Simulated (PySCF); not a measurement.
# At²⁺ (quartet): changing the method, part 2 of 3

PySCF 2.14.0; each run moves one setting of the base script, with the edits that it forces. Earlier steps stand in the parts before.

### Step 5. CASSCF (ROHF)

Variant 3 changes step after the SCF: mp2 → casscf; SCF type: UHF → ROHF; active space: none → 9 electrons in 8 orbitals.

The input, input.py:

```python
from pyscf import gto, scf, mcscf

mol = gto.M(
    atom='At 0 0 0',
    basis='def2-svpd',
    ecp={'At': 'def2-svpd'},
    charge=2,
    spin=3,
    verbose=4,
)
mf = scf.ROHF(mol)
mf.kernel()
mc = mcscf.CASSCF(mf, 8, 9)
mc.kernel()
mc.analyze()
mf.dip_moment()
print('orbital energies (hartree):', mf.mo_energy[..., max(0, mol.nelec[1]-3):mol.nelec[0]+3].round(4))
```

The run is started by

```bash
$ OMP_NUM_THREADS=1 python input.py
```

The program printed:

```text
[... 19 set-up lines left out, the same as in an earlier log ...]
******** <class 'pyscf.scf.rohf.ROHF'> ********
method = ROHF
[... 12 set-up lines left out, the same as in an earlier log ...]
num. doubly occ = 10  num. singly occ = 3
[... 1 set-up line left out, the same as in an earlier log ...]
init E= -228.238008718643
  HOMO = -1.142639787355  LUMO = -0.328851847364525  gap/eV = 22.14430
cycle= 1 E= -260.219230561536  delta_E=  -32  |g|= 1.18  |ddm|= 8.42
  HOMO = -0.735976408888931  LUMO = -0.297960805266188  gap/eV = 11.91901
cycle= 2 E= -260.404103491322  delta_E= -0.185  |g|= 0.214  |ddm|= 1.79
  HOMO = -0.825498666599569  LUMO = -0.310236347724025  gap/eV = 14.02100
cycle= 3 E= -260.410192434335  delta_E= -0.00609  |g|= 0.0204  |ddm|= 0.252
  HOMO = -0.815898053645277  LUMO = -0.307851114658002  gap/eV = 13.82466
cycle= 4 E= -260.410268227092  delta_E= -7.58e-05  |g|= 0.00107  |ddm|= 0.0321
  HOMO = -0.815653857083021  LUMO = -0.307742111612615  gap/eV = 13.82098
cycle= 5 E= -260.410268600417  delta_E= -3.73e-07  |g|= 5.72e-05  |ddm|= 0.00282
  HOMO = -0.815653594083725  LUMO = -0.307736051468375  gap/eV = 13.82114
cycle= 6 E= -260.41026860281  delta_E= -2.39e-09  |g|= 1.06e-05  |ddm|= 0.000202
  HOMO = -0.815659136425233  LUMO = -0.307737245865333  gap/eV = 13.82126
cycle= 7 E= -260.410268602862  delta_E= -5.22e-11  |g|= 4.9e-07  |ddm|= 2.89e-05
  HOMO = -0.81565886358642  LUMO = -0.307737151914193  gap/eV = 13.82125
Extra cycle  E= -260.410268602862  delta_E= -5.68e-13  |g|= 9.09e-08  |ddm|= 1.64e-06
converged SCF energy = -260.410268602862

******** <class 'pyscf.mcscf.mc1step.CASSCF'> ********
CAS (6e+3e, 8o), ncore = 7, nvir = 20
max_cycle_macro = 50
max_cycle_micro = 4
conv_tol = 1e-07
conv_tol_grad = None
orbital rotation max_stepsize = 0.02
orbital rotation threshold for CI restart = 0.01
augmented hessian ah_max_cycle = 30
augmented hessian ah_conv_tol = 1e-12
augmented hessian ah_linear dependence = 1e-14
augmented hessian ah_level shift = 1e-08
augmented hessian ah_start_tol = 2.5
augmented hessian ah_start_cycle = 3
augmented hessian ah_grad_trust_region = 3
kf_trust_region = 3
kf_interval = 4
ci_response_space = 4
ci_grad_trust_region = 3
with_dep4 0
natorb = False
canonicalization = True
sorting_mo_energy = False
ao2mo_level = 2
internal_rotation = False
******** <class 'pyscf.fci.direct_spin1.FCISolver'> ********
max. cycles = 50
conv_tol = 1e-08
davidson only = False
linear dependence = 1e-12
level shift = 0.001
max iter space = 12
nroots = 1
pspace_size = 400
spin = None
CASCI E = -260.412795160293  S^2 = 3.7500000
Set conv_tol_grad to 0.000316228
macro iter   1 ( 21 JK    4 micro), CASSCF E = -260.415987803776  dE = -3.19264348e-03  S^2 = 3.7500000
               |grad[o]|=0.00419  |grad[c]|=0.0092  |ddm|=0.00332  |maxRot[o]|=0.311
macro iter   2 ( 21 JK    4 micro), CASSCF E = -260.417919980174  dE = -1.93217640e-03  S^2 = 3.7500000
               |grad[o]|=0.00392  |grad[c]|=0.0171  |ddm|=0.00172  |maxRot[o]|=0.313
macro iter   3 ( 21 JK    4 micro), CASSCF E = -260.421114935747  dE = -3.19495557e-03  S^2 = 3.7500000
               |grad[o]|=0.00403  |grad[c]|=0.0147  |ddm|=0.00319  |maxRot[o]|=0.304
macro iter   4 ( 21 JK    4 micro), CASSCF E = -260.423985350629  dE = -2.87041488e-03  S^2 = 3.7500000
               |grad[o]|=0.00472  |grad[c]|=0.015  |ddm|=0.00348  |maxRot[o]|=0.266
macro iter   5 (  7 JK    2 micro), CASSCF E = -260.424406890542  dE = -4.21539913e-04  S^2 = 3.7500000
               |grad[o]|=0.00366  |grad[c]|=0.0175  |ddm|=0.00089  |maxRot[o]|=0.0699
macro iter   6 (  7 JK    2 micro), CASSCF E = -260.424728376624  dE = -3.21486082e-04  S^2 = 3.7500000
               |grad[o]|=0.00294  |grad[c]|=0.0161  |ddm|=0.000762  |maxRot[o]|=0.0699
macro iter   7 (  7 JK    2 micro), CASSCF E = -260.424998196606  dE = -2.69819982e-04  S^2 = 3.7500000
               |grad[o]|=0.00247  |grad[c]|=0.0153  |ddm|=0.000736  |maxRot[o]|=0.0699
macro iter   8 (  7 JK    2 micro), CASSCF E = -260.425231257573  dE = -2.33060968e-04  S^2 = 3.7500000
               |grad[o]|=0.00211  |grad[c]|=0.0145  |ddm|=0.000727  |maxRot[o]|=0.0699
macro iter   9 (  7 JK    2 micro), CASSCF E = -260.425433705906  dE = -2.02448333e-04  S^2 = 3.7500000
               |grad[o]|=0.00181  |grad[c]|=0.0135  |ddm|=0.000718  |maxRot[o]|=0.0699
macro iter  10 (  7 JK    2 micro), CASSCF E = -260.425611290665  dE = -1.77584759e-04  S^2 = 3.7500000
               |grad[o]|=0.00155  |grad[c]|=0.0126  |ddm|=0.000715  |maxRot[o]|=0.0699
macro iter  11 (  7 JK    2 micro), CASSCF E = -260.425774431229  dE = -1.63140564e-04  S^2 = 3.7500000
               |grad[o]|=0.00134  |grad[c]|=0.0119  |ddm|=0.000778  |maxRot[o]|=0.0699
macro iter  12 (  7 JK    2 micro), CASSCF E = -260.425944893016  dE = -1.70461788e-04  S^2 = 3.7500000
               |grad[o]|=0.00117  |grad[c]|=0.0124  |ddm|=0.00111  |maxRot[o]|=0.0699
macro iter  13 (  7 JK    2 micro), CASSCF E = -260.426139830505  dE = -1.94937488e-04  S^2 = 3.7500000
               |grad[o]|=0.00109  |grad[c]|=0.0134  |ddm|=0.00177  |maxRot[o]|=0.0699
macro iter  14 (  7 JK    2 micro), CASSCF E = -260.426318895938  dE = -1.79065433e-04  S^2 = 3.7500000
               |grad[o]|=0.00109  |grad[c]|=0.0105  |ddm|=0.0016  |maxRot[o]|=0.0699
macro iter  15 (  7 JK    2 micro), CASSCF E = -260.426491331787  dE = -1.72435849e-04  S^2 = 3.7500000
               |grad[o]|=0.00111  |grad[c]|=0.0101  |ddm|=0.00148  |maxRot[o]|=0.0699
macro iter  16 (  7 JK    2 micro), CASSCF E = -260.426655378441  dE = -1.64046654e-04  S^2 = 3.7500000
               |grad[o]|=0.0011  |grad[c]|=0.00997  |ddm|=0.00137  |maxRot[o]|=0.0699
macro iter  17 (  7 JK    2 micro), CASSCF E = -260.426808735371  dE = -1.53356929e-04  S^2 = 3.7500000
               |grad[o]|=0.00105  |grad[c]|=0.0099  |ddm|=0.00125  |maxRot[o]|=0.0699
macro iter  18 (  7 JK    2 micro), CASSCF E = -260.426948028674  dE = -1.39293303e-04  S^2 = 3.7500000
               |grad[o]|=0.000965  |grad[c]|=0.00984  |ddm|=0.00114  |maxRot[o]|=0.0699
macro iter  19 (  6 JK    2 micro), CASSCF E = -260.427038226479  dE = -9.01978051e-05  S^2 = 3.7500000
               |grad[o]|=0.000836  |grad[c]|=0.00514  |ddm|=0.000519  |maxRot[o]|= 0.05
macro iter  20 ( 19 JK    4 micro), CASSCF E = -260.427101004350  dE = -6.27778711e-05  S^2 = 3.7500000
               |grad[o]|=0.000711  |grad[c]|=0.0113  |ddm|=0.000755  |maxRot[o]|=0.043
macro iter  21 ( 17 JK    4 micro), CASSCF E = -260.427165468470  dE = -6.44641202e-05  S^2 = 3.7500000
               |grad[o]|=0.0025  |grad[c]|=0.0226  |ddm|=0.00197  |maxRot[o]|=0.0696
macro iter  22 ( 20 JK    4 micro), CASSCF E = -260.427147955124  dE =  1.75133456e-05  S^2 = 3.7500000
               |grad[o]|=0.00123  |grad[c]|=0.00699  |ddm|=0.00044  |maxRot[o]|=0.0384
macro iter  23 ( 21 JK    4 micro), CASSCF E = -260.427182038731  dE = -3.40836065e-05  S^2 = 3.7500000
               |grad[o]|=0.00207  |grad[c]|=0.00835  |ddm|=0.000601  |maxRot[o]|=0.0687
macro iter  24 ( 21 JK    4 micro), CASSCF E = -260.427190362012  dE = -8.32328095e-06  S^2 = 3.7500000
               |grad[o]|=0.00173  |grad[c]|=0.0032  |ddm|=0.000316  |maxRot[o]|=0.0124
macro iter  25 (  7 JK    2 micro), CASSCF E = -260.427210939758  dE = -2.05777468e-05  S^2 = 3.7500000
               |grad[o]|=0.00106  |grad[c]|=0.00507  |ddm|=0.000366  |maxRot[o]|=0.0518
macro iter  26 (  6 JK    2 micro), CASSCF E = -260.427220628530  dE = -9.68877123e-06  S^2 = 3.7500000
               |grad[o]|=0.000537  |grad[c]|=0.00351  |ddm|=0.000278  |maxRot[o]|=0.043
macro iter  27 ( 10 JK    3 micro), CASSCF E = -260.427225881890  dE = -5.25335997e-06  S^2 = 3.7500000
               |grad[o]|=0.000191  |grad[c]|=0.00292  |ddm|=0.000313  |maxRot[o]|=0.0372
macro iter  28 (  3 JK    1 micro), CASSCF E = -260.427227126793  dE = -1.24490322e-06  S^2 = 3.7500000
               |grad[o]|=0.00021  |grad[c]|=0.000721  |ddm|=5.65e-05  |maxRot[o]|=0.0112
macro iter  29 (  3 JK    1 micro), CASSCF E = -260.427227440637  dE = -3.13844339e-07  S^2 = 3.7500000
               |grad[o]|=4.5e-05  |grad[c]|=0.000395  |ddm|=2.43e-05  |maxRot[o]|=0.00293
macro iter  30 (  3 JK    1 micro), CASSCF E = -260.427227594638  dE = -1.54000759e-07  S^2 = 3.7500000
               |grad[o]|=2.91e-05  |grad[c]|=0.000278  |ddm|=1.86e-05  |maxRot[o]|=0.00224
macro iter  31 (  1 JK    1 micro), CASSCF E = -260.427227594638  dE = -3.41060513e-13  S^2 = 3.7500000
               |grad[o]|=2.18e-05  |grad[c]|=1.11e-06  |ddm|=    0  |maxRot[o]|=    0
1-step CASSCF converged in  31 macro (319 JK  77 micro) steps
CASSCF canonicalization
Density matrix diagonal elements [1.99942597 1.99943926 1.99036902 0.99876476 0.99875958 0.99980976
 0.00671586 0.00671578]
CASSCF energy = -260.427227594638
CASCI E = -260.427227594638  E(CI) = -34.9780836312790  S^2 = 3.7500000
Natural occ [1.99944013 1.99944012 1.99035506 1.         0.99866935 0.99866476
 0.0067153  0.00671528]
Natural orbital (expansion on meta-Lowdin AOs) in CAS space
               #1        #2        #3        #4        #5
0 At 5s         -0.00027  -0.00003   0.03369  -0.00000  -0.00000
0 At 6s          0.00108   0.00000   0.98529  -0.00000  -0.00000
0 At 7s          0.00015   0.00000   0.10301   0.00000   0.00000
0 At 8s         -0.00014  -0.00001  -0.06147  -0.00000   0.00000
0 At 9s         -0.00015  -0.00001  -0.07551   0.00000  -0.00000
0 At 5px         0.00000   0.00000  -0.00000   0.01505   0.03019
0 At 5py         0.00000  -0.00000  -0.00000   0.02333   0.01558
0 At 5pz        -0.00000   0.00000   0.00000   0.03214  -0.02545
0 At 6px        -0.00000  -0.00000   0.00000  -0.10364  -0.20812
0 At 6py        -0.00000   0.00000   0.00000  -0.16062  -0.10743
0 At 6pz         0.00000  -0.00000  -0.00000  -0.22126   0.17548
0 At 7px        -0.00000  -0.00000   0.00000   0.08590   0.17266
0 At 7py        -0.00000   0.00000   0.00000   0.13313   0.08913
0 At 7pz         0.00000  -0.00000  -0.00000   0.18339  -0.14558
0 At 8px        -0.00000  -0.00000   0.00000   0.32585   0.65342
0 At 8py        -0.00000   0.00000   0.00000   0.50500   0.33729
0 At 8pz         0.00000  -0.00000  -0.00000   0.69564  -0.55092
0 At 9px         0.00000   0.00000  -0.00000  -0.03333  -0.06881
0 At 9py         0.00000  -0.00000  -0.00000  -0.05166  -0.03552
0 At 9pz        -0.00000   0.00000   0.00000  -0.07116   0.05802
0 At 5dxy        0.23245  -0.24756  -0.02924  -0.00000  -0.00000
0 At 5dyz       -0.53477  -0.16585  -0.03733   0.00000   0.00000
0 At 5dz^2       0.25760   0.64898   0.01220  -0.00000  -0.00000
0 At 5dxz        0.66939  -0.28943  -0.02812   0.00000  -0.00000
0 At 5dx2-y2    -0.01929   0.50829  -0.05916  -0.00000   0.00000
0 At 6dxy        0.00821  -0.00875  -0.00082  -0.00000  -0.00000
0 At 6dyz       -0.01890  -0.00586  -0.00104   0.00000   0.00000
0 At 6dz^2       0.00910   0.02293   0.00034  -0.00000  -0.00000
0 At 6dxz        0.17666  -0.07639  -0.00778  -0.00000  -0.00000
0 At 6dx2-y2    -0.00509   0.13415  -0.01637  -0.00000   0.00000
0 At 7dxy        0.09986  -0.10635  -0.01347   0.00000   0.00000
0 At 7dyz       -0.22974  -0.07125  -0.01719  -0.00000  -0.00000
0 At 7dz^2       0.11067   0.27880   0.00562   0.00000  -0.00000
0 At 7dxz        0.19598  -0.08474  -0.00904  -0.00000   0.00000
0 At 7dx2-y2    -0.00565   0.14881  -0.01900   0.00000  -0.00000
               #6        #7        #8
0 At 5s          0.00000   0.00000   0.00000
0 At 6s         -0.00000   0.00000   0.00004
0 At 7s         -0.00000  -0.00000  -0.00006
0 At 8s         -0.00000  -0.00000  -0.00002
0 At 9s          0.00000   0.00000  -0.00001
0 At 5px         0.02577   0.00000  -0.00000
0 At 5py        -0.03187  -0.00000  -0.00000
0 At 5pz         0.01106   0.00000   0.00000
0 At 6px        -0.17769  -0.00000   0.00000
0 At 6py         0.21969   0.00000   0.00000
0 At 6pz        -0.07625  -0.00000  -0.00000
0 At 7px         0.14741   0.00000  -0.00000
0 At 7py        -0.18226  -0.00000  -0.00000
0 At 7pz         0.06326   0.00000   0.00000
0 At 8px         0.55786  -0.00000   0.00000
0 At 8py        -0.68972   0.00000   0.00000
0 At 8pz         0.23939  -0.00000  -0.00000
0 At 9px        -0.05876  -0.00000   0.00000
0 At 9py         0.07265   0.00000   0.00000
0 At 9pz        -0.02522  -0.00000  -0.00000
0 At 5dxy        0.00000  -0.10821  -0.09022
0 At 5dyz        0.00000  -0.05536   0.22505
0 At 5dz^2      -0.00000   0.26206  -0.12261
0 At 5dxz        0.00000  -0.12510  -0.24750
0 At 5dx2-y2    -0.00000   0.19320  -0.00484
0 At 6dxy        0.00000  -0.05719  -0.04768
0 At 6dyz        0.00000  -0.02923   0.11893
0 At 6dz^2      -0.00000   0.13848  -0.06481
0 At 6dxz        0.00000   0.14246   0.28183
0 At 6dx2-y2    -0.00000  -0.21999   0.00555
0 At 7dxy       -0.00000   0.25660   0.21393
0 At 7dyz       -0.00000   0.13126  -0.53364
0 At 7dz^2       0.00000  -0.62139   0.29074
0 At 7dxz       -0.00000   0.29888   0.59129
0 At 7dx2-y2     0.00000  -0.46158   0.01153
<mo_coeff-mcscf|mo_coeff-hf>  1      1        0.99997660
<mo_coeff-mcscf|mo_coeff-hf>  2      4        0.94967138
<mo_coeff-mcscf|mo_coeff-hf>  3      2        0.84041226
<mo_coeff-mcscf|mo_coeff-hf>  3      3        0.45644652
<mo_coeff-mcscf|mo_coeff-hf>  4      2       -0.44360457
<mo_coeff-mcscf|mo_coeff-hf>  4      3        0.88907491
<mo_coeff-mcscf|mo_coeff-hf>  5      7        0.91124003
<mo_coeff-mcscf|mo_coeff-hf>  6      5        0.66438004
<mo_coeff-mcscf|mo_coeff-hf>  6      9        0.67540849
<mo_coeff-mcscf|mo_coeff-hf>  7      5        0.49698907
<mo_coeff-mcscf|mo_coeff-hf>  7      8        0.69219319
<mo_coeff-mcscf|mo_coeff-hf>  8      5       -0.46550638
<mo_coeff-mcscf|mo_coeff-hf>  8      6       -0.46497795
<mo_coeff-mcscf|mo_coeff-hf>  8      8        0.61336523
<mo_coeff-mcscf|mo_coeff-hf>  9      6        0.71254866
<mo_coeff-mcscf|mo_coeff-hf>  9      9        0.62434898
<mo_coeff-mcscf|mo_coeff-hf>  10     10       0.99523847
<mo_coeff-mcscf|mo_coeff-hf>  11     11       0.99999521
<mo_coeff-mcscf|mo_coeff-hf>  12     12       0.99999522
<mo_coeff-mcscf|mo_coeff-hf>  13     13       0.99999920
<mo_coeff-mcscf|mo_coeff-hf>  14     18       0.55283053
<mo_coeff-mcscf|mo_coeff-hf>  14     30      -0.51224505
<mo_coeff-mcscf|mo_coeff-hf>  14     31       0.42364184
<mo_coeff-mcscf|mo_coeff-hf>  15     15       0.54251751
<mo_coeff-mcscf|mo_coeff-hf>  15     27      -0.57086463
<mo_coeff-mcscf|mo_coeff-hf>  16     14      -0.99999411
<mo_coeff-mcscf|mo_coeff-hf>  17     16       0.93544627
<mo_coeff-mcscf|mo_coeff-hf>  18     17       0.70879706
<mo_coeff-mcscf|mo_coeff-hf>  18     18      -0.43527319
<mo_coeff-mcscf|mo_coeff-hf>  19     15       0.45506104
<mo_coeff-mcscf|mo_coeff-hf>  19     17       0.54529525
<mo_coeff-mcscf|mo_coeff-hf>  19     19       0.67333035
<mo_coeff-mcscf|mo_coeff-hf>  20     21       0.79053031
<mo_coeff-mcscf|mo_coeff-hf>  20     22       0.54455557
<mo_coeff-mcscf|mo_coeff-hf>  21     20       0.90288703
<mo_coeff-mcscf|mo_coeff-hf>  21     21      -0.40969524
<mo_coeff-mcscf|mo_coeff-hf>  22     21      -0.45520242
<mo_coeff-mcscf|mo_coeff-hf>  22     22       0.82856268
<mo_coeff-mcscf|mo_coeff-hf>  23     15       0.60061809
<mo_coeff-mcscf|mo_coeff-hf>  23     19      -0.43012848
<mo_coeff-mcscf|mo_coeff-hf>  23     27       0.48524249
<mo_coeff-mcscf|mo_coeff-hf>  24     18       0.66506567
<mo_coeff-mcscf|mo_coeff-hf>  24     30       0.41849298
<mo_coeff-mcscf|mo_coeff-hf>  24     31      -0.43530833
<mo_coeff-mcscf|mo_coeff-hf>  25     23       0.70972133
<mo_coeff-mcscf|mo_coeff-hf>  25     24       0.43085907
<mo_coeff-mcscf|mo_coeff-hf>  25     25       0.55736514
<mo_coeff-mcscf|mo_coeff-hf>  26     24      -0.48116814
<mo_coeff-mcscf|mo_coeff-hf>  26     25       0.80723137
<mo_coeff-mcscf|mo_coeff-hf>  27     23      -0.61598934
<mo_coeff-mcscf|mo_coeff-hf>  27     24       0.76343580
<mo_coeff-mcscf|mo_coeff-hf>  28     26       0.99995212
<mo_coeff-mcscf|mo_coeff-hf>  29     27      -0.61050987
<mo_coeff-mcscf|mo_coeff-hf>  29     29      -0.60061098
<mo_coeff-mcscf|mo_coeff-hf>  29     31       0.40348006
<mo_coeff-mcscf|mo_coeff-hf>  30     28       0.81965437
<mo_coeff-mcscf|mo_coeff-hf>  30     29      -0.47906620
<mo_coeff-mcscf|mo_coeff-hf>  31     30       0.71912858
<mo_coeff-mcscf|mo_coeff-hf>  31     31       0.52588625
<mo_coeff-mcscf|mo_coeff-hf>  32     34       0.92609492
<mo_coeff-mcscf|mo_coeff-hf>  33     32       0.54909543
<mo_coeff-mcscf|mo_coeff-hf>  33     33       0.75710738
<mo_coeff-mcscf|mo_coeff-hf>  34     32       0.77255105
<mo_coeff-mcscf|mo_coeff-hf>  34     33      -0.62136889
<mo_coeff-mcscf|mo_coeff-hf>  35     35       1.00000000
** Largest CI components **
  [alpha occ-orbitals] [beta occ-orbitals]            CI coefficient
  [0 1 2 3 4 5]        [0 1 2]                         0.994195336381
 ** Mulliken pop on meta-lowdin orthogonal AOs  **
 ** Mulliken pop  **
pop of  0 At 5s           1.79934
pop of  0 At 6s           1.94794
pop of  0 At 7s           0.04040
pop of  0 At 8s           0.10464
pop of  0 At 9s           0.09810
pop of  0 At 5px          0.02087
pop of  0 At 5py          0.02087
pop of  0 At 5pz          0.02087
pop of  0 At 6px          1.76168
pop of  0 At 6py          1.76161
pop of  0 At 6pz          1.76148
pop of  0 At 7px          0.18631
pop of  0 At 7py          0.18630
pop of  0 At 7pz          0.18629
pop of  0 At 8px          0.92897
pop of  0 At 8py          0.92937
pop of  0 At 8pz          0.92999
pop of  0 At 9px          0.10101
pop of  0 At 9py          0.10093
pop of  0 At 9pz          0.10080
pop of  0 At 5dxy         1.68703
pop of  0 At 5dyz         1.68702
pop of  0 At 5dz^2        1.68708
pop of  0 At 5dxz         1.73140
pop of  0 At 5dx2-y2      1.73132
pop of  0 At 6dxy         0.00215
pop of  0 At 6dyz         0.00221
pop of  0 At 6dz^2        0.00227
pop of  0 At 6dxz         0.12118
pop of  0 At 6dx2-y2      0.12083
pop of  0 At 7dxy         0.31166
pop of  0 At 7dyz         0.31304
pop of  0 At 7dz^2        0.31421
pop of  0 At 7dxz         0.15120
pop of  0 At 7dx2-y2      0.14965
 ** Mulliken atomic charges  **
charge of    0At =      2.00000
Mulliken spin population analysis on meta-Lowdin AOs:
 ** Mulliken pop on meta-lowdin orthogonal AOs  **
 ** Mulliken pop  **
pop of  0 At 5s           0.00001
pop of  0 At 6s           0.00873
pop of  0 At 7s           0.00010
pop of  0 At 8s           0.00003
pop of  0 At 9s           0.00005
pop of  0 At 5px          0.00179
pop of  0 At 5py          0.00179
pop of  0 At 5pz          0.00179
pop of  0 At 6px          0.08483
pop of  0 At 6py          0.08496
pop of  0 At 6pz          0.08517
pop of  0 At 7px          0.05837
pop of  0 At 7py          0.05844
pop of  0 At 7pz          0.05856
pop of  0 At 8px          0.83643
pop of  0 At 8py          0.83816
pop of  0 At 8pz          0.84088
pop of  0 At 9px          0.00921
pop of  0 At 9py          0.00914
pop of  0 At 9pz          0.00902
pop of  0 At 5dxy        -0.00163
pop of  0 At 5dyz        -0.00442
pop of  0 At 5dz^2       -0.00690
pop of  0 At 5dxz        -0.00694
pop of  0 At 5dx2-y2     -0.00335
pop of  0 At 6dxy         0.00000
pop of  0 At 6dyz         0.00000
pop of  0 At 6dz^2        0.00000
pop of  0 At 6dxz         0.00287
pop of  0 At 6dx2-y2      0.00140
pop of  0 At 7dxy         0.00249
pop of  0 At 7dyz         0.00675
pop of  0 At 7dz^2        0.01051
pop of  0 At 7dxz         0.00792
pop of  0 At 7dx2-y2      0.00385
 ** Mulliken atomic charges  **
charge of    0At =     22.00000
spop of 0 At 5s         0.00001
spop of 0 At 6s         0.00873
spop of 0 At 7s         0.00010
spop of 0 At 8s         0.00003
spop of 0 At 9s         0.00005
spop of 0 At 5px        0.00179
spop of 0 At 5py        0.00179
spop of 0 At 5pz        0.00179
spop of 0 At 6px        0.08483
spop of 0 At 6py        0.08496
spop of 0 At 6pz        0.08517
spop of 0 At 7px        0.05837
spop of 0 At 7py        0.05844
spop of 0 At 7pz        0.05856
spop of 0 At 8px        0.83643
spop of 0 At 8py        0.83816
spop of 0 At 8pz        0.84088
spop of 0 At 9px        0.00921
spop of 0 At 9py        0.00914
spop of 0 At 9pz        0.00902
spop of 0 At 5dxy      -0.00163
spop of 0 At 5dyz      -0.00442
spop of 0 At 5dz^2     -0.00690
spop of 0 At 5dxz      -0.00694
spop of 0 At 5dx2-y2   -0.00335
spop of 0 At 6dxy       0.00000
spop of 0 At 6dyz       0.00000
spop of 0 At 6dz^2      0.00000
spop of 0 At 6dxz       0.00287
spop of 0 At 6dx2-y2    0.00140
spop of 0 At 7dxy       0.00249
spop of 0 At 7dyz       0.00675
spop of 0 At 7dz^2      0.01051
spop of 0 At 7dxz       0.00792
spop of 0 At 7dx2-y2    0.00385
Mulliken atomic spins:
spin of  0At =      3.00000

WARN: System has nonzero charge 2; the dipole moment is origin-dependent.
Location of origin: [0. 0. 0.]

Dipole moment(X, Y, Z, Debye): -0.00000,  0.00000, -0.00000
orbital energies (hartree): [-2.5159 -2.5159 -1.5548 -0.8157 -0.8157 -0.8157 -0.3077 -0.2424 -0.2424]
```

Run time: 5.2 s. Hardware: 1 thread of Intel Xeon Platinum 8488C, shared host.

Result: E(SCF) = -260.410269 Eh (+0.0741 eV from the base), 7 cycles, E(CAS) − E(SCF) = -0.01696 Eh.

Natural occupations of the active orbitals: 2.00, 2.00, 1.99, 1.00, 1.00, 1.00, 0.01, 0.01. All lie within 0.1 of a whole number.

(Continued in part 3 of 3.)
